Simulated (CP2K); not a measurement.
**C3H2F4 (SMILES F/C=C/C(F)(F)F): GFN2-xTB**

What is the energy change on altering one bond length of C3H2F4 at GFN2-xTB? 

Program for the calculation: CP2K 2026.2.

2 further runs of the same task are left out: 2 set aside as unsound or not needed.

## (1) The structure to begin with

The species is C3H2F4 (9 atoms), meant as a singlet with charge 0. SMILES: `F/C=C/C(F)(F)F`. Geometry: relaxed at PBE0-D4/def2-TZVP.

Bond lengths: F1–C2 1.325 Å, C2–C3 1.319 Å, C3–C4 1.485 Å, C4–F5 1.341 Å, C4–F6 1.341 Å, C4–F7 1.339 Å, C2–H8 1.083 Å, C3–H9 1.082 Å. Some angles: F1–C2–C3 121.5°, C2–C3–C4 121.6°, C3–C4–F5 111.3°, C3–C4–F6 111.3°, C3–C4–F7 112.7°, F5–C4–F6 106.6°, F5–C4–F7 107.3°, F6–C4–F7 107.3°, F1–C2–H8 113.1°, C3–C2–H8 125.3°.

## (2) A single-point energy at GFN2-xTB

Contents of calc.inp:

```
&GLOBAL
 PROJECT_NAME calc
 RUN_TYPE ENERGY
 PRINT_LEVEL MEDIUM
&END GLOBAL
&FORCE_EVAL
 METHOD QUICKSTEP
 &DFT
  &QS
   METHOD XTB
   EPS_DEFAULT 1.0E-10
   &XTB
    GFN_TYPE TBLITE
    &TBLITE
     METHOD GFN2
    &END TBLITE
    CHECK_ATOMIC_CHARGES F
   &END XTB
  &END QS
  &POISSON
   PERIODIC NONE
   POISSON_SOLVER ANALYTIC
  &END POISSON
  &SCF
   SCF_GUESS ATOMIC
   EPS_SCF 1.0E-07
   MAX_SCF 150
   ADDED_MOS 4
   &DIAGONALIZATION
    ALGORITHM STANDARD
   &END DIAGONALIZATION
   &MIXING
    METHOD DIRECT_P_MIXING
    ALPHA 0.4
   &END MIXING
  &END SCF
  &PRINT
   &MOMENTS
    PERIODIC F
    REFERENCE COM
    MAX_MOMENT 1
   &END MOMENTS
   &MO ON
    ENERGIES T
    OCCUPATION_NUMBERS T
    NDIGITS 6
    &EACH
     QS_SCF 0
    &END EACH
    ADD_LAST NUMERIC
   &END MO
   &HIRSHFELD OFF
   &END HIRSHFELD
  &END PRINT
 &END DFT
 &SUBSYS
  &CELL
   ABC 14.7 16.2 15
   PERIODIC NONE
  &END CELL
  &COORD
   F      0.590290    -2.058840     1.419150
   C      0.552520    -1.156780     0.448730
   C     -0.245360    -0.108770     0.511630
   C     -0.289000     0.902920    -0.574830
   F     -1.519290     1.000270    -1.099280
   F      0.030820     2.122030    -0.117010
   F      0.551000     0.620850    -1.578300
   H      1.230340    -1.380110    -0.366320
   H     -0.901340     0.058430     1.356220
  &END COORD
  &TOPOLOGY
   &CENTER_COORDINATES
   &END CENTER_COORDINATES
  &END TOPOLOGY
 &END SUBSYS
&END FORCE_EVAL
```

The run is started by

```console
$ OMP_NUM_THREADS=1 cp2k.psmp -i calc.inp -o calc.out
```

The log of the run:

```text
CP2K| version string:                                       CP2K version 2026.2
[...]
 GLOBAL| Method name                                                        CP2K
[...]
 GLOBAL| Run type                                                         ENERGY
[...]
                             - Atoms:                                          9
[...]
                             - Spherical basis functions:                     30
[...]
 Number of electrons:                                                         42
[...]
  *** SCF run converged in    14 steps ***
[...]
  Fermi energy:                                                -0.31810474751483
[...]
 TB_DIPOLE| Moment [Debye]          0.28313196      -1.12670905       0.83985434
 TB_DIPOLE| Derivative [a.u.]       0.00000000       0.00000000       0.00000000
[...]
 ENERGY| Total FORCE_EVAL ( QS ) energy [hartree]            -26.346334509975762
[...]
```

Wall time 0.28 s (1 thread of Arm Neoverse V1, shared host).

## (3) The distorted shape, same level

Contents of run.inp:

```
&GLOBAL
    PROJECT_NAME run
    RUN_TYPE ENERGY
    PRINT_LEVEL MEDIUM
&END GLOBAL

&FORCE_EVAL
    METHOD Quickstep
    &DFT
        CHARGE 0
        MULTIPLICITY 1
        &QS
            METHOD XTB
            EPS_DEFAULT 1.0E-10
            &XTB
                GFN_TYPE TBLITE
                &TBLITE
                    METHOD GFN2
                &END TBLITE
                CHECK_ATOMIC_CHARGES F
            &END XTB
        &END QS
        ! cluster boundary conditions
        &POISSON
            PERIODIC NONE
            POISSON_SOLVER ANALYTIC
        &END POISSON
        &SCF
            SCF_GUESS ATOMIC
            EPS_SCF 1.0E-07
            MAX_SCF 150
            ADDED_MOS 4
            &DIAGONALIZATION
                ALGORITHM STANDARD
            &END DIAGONALIZATION
            &MIXING
                METHOD DIRECT_P_MIXING
                ALPHA 0.4
            &END MIXING
        &END SCF
        &PRINT
            &MOMENTS
                PERIODIC F
                REFERENCE COM
                MAX_MOMENT 1
            &END MOMENTS
            &MO ON
                ENERGIES T
                OCCUPATION_NUMBERS T
                NDIGITS 6
                &EACH
                    QS_SCF 0
                &END EACH
                ADD_LAST NUMERIC
            &END MO
            &HIRSHFELD OFF
            &END HIRSHFELD
        &END PRINT
    &END DFT
    &SUBSYS
        &CELL
            ABC [angstrom] 15.1 16.2 15
            PERIODIC NONE
        &END CELL
        &COORD
            F      0.251385    -1.947177     1.826669
            C      0.213615    -1.045117     0.856249
            C     -0.584265     0.002893     0.919149
            C     -0.627905     1.014583    -0.167311
            F     -1.858195     1.111933    -0.691761
            F     -0.308085     2.233693     0.290509
            F      0.212095     0.732513    -1.170781
            H      1.230340    -1.380110    -0.366320
            H     -1.240245     0.170093     1.763739
        &END COORD
        &TOPOLOGY
            &CENTER_COORDINATES
            &END CENTER_COORDINATES
        &END TOPOLOGY
    &END SUBSYS
&END FORCE_EVAL
```

The run is started by

```console
$ OMP_NUM_THREADS=1 cp2k.psmp -i run.inp > run.out 2>&1
```

The log of the run:

```text
CP2K| version string:                                       CP2K version 2026.2
[...]
 GLOBAL| Method name                                                        CP2K
[...]
 GLOBAL| Run type                                                         ENERGY
[...]
                             - Atoms:                                          9
[...]
                             - Spherical basis functions:                     30
[...]
 Number of electrons:                                                         42
[...]
  *** SCF run converged in    14 steps ***
[...]
  Fermi energy:                                                -0.31222783751534
[...]
 TB_DIPOLE| Moment [Debye]          0.27328236      -1.19355167       0.93173618
 TB_DIPOLE| Derivative [a.u.]       0.00000000       0.00000000       0.00000000
[...]
 ENERGY| Total FORCE_EVAL ( QS ) energy [hartree]            -26.276509639308799
[...]
```

It took 0.28 s on 1 thread of Arm Neoverse V1, shared host.

## (4) Summary of results

Level: GFN2-xTB.

```
                                                         quantity          value
                                        first shape: total energy   -26.34633 Eh
           first shape: dipole moment (from atomic charges alone)         1.43 D
                                         first shape: HOMO energy      -13.02 eV
                                         first shape: LUMO energy       -7.78 eV
                                       first shape: HOMO–LUMO gap        5.24 eV
                                   first shape: dispersion energy  -11.42 kJ/mol
                                    distorted shape: total energy   -26.27651 Eh
       distorted shape: dipole moment (from atomic charges alone)         1.54 D
                                     distorted shape: HOMO energy      -12.92 eV
                                     distorted shape: LUMO energy       -7.62 eV
                                   distorted shape: HOMO–LUMO gap        5.30 eV
                               distorted shape: dispersion energy  -12.22 kJ/mol
energy change with the C2–H8 bond stretched from 1.083 to 1.625 Å       1.900 eV
```

**Reading.** One bond (distorted shape) is far stretched, which a spin-restricted single reference describes badly. With the C2–H8 bond stretched from 1.083 to 1.625 Å the energy rises by 1.90 eV (44 kcal/mol). The first shape isn't relaxed at this level, so the change isn't measured from a minimum. A restricted reference can't describe the breaking bond well at this length. The dipole (first shape) comes from point charges on the atoms alone, without atomic dipoles, so it is partial. The dipole (distorted shape) comes from point charges on the atoms alone, without atomic dipoles, so it is partial.
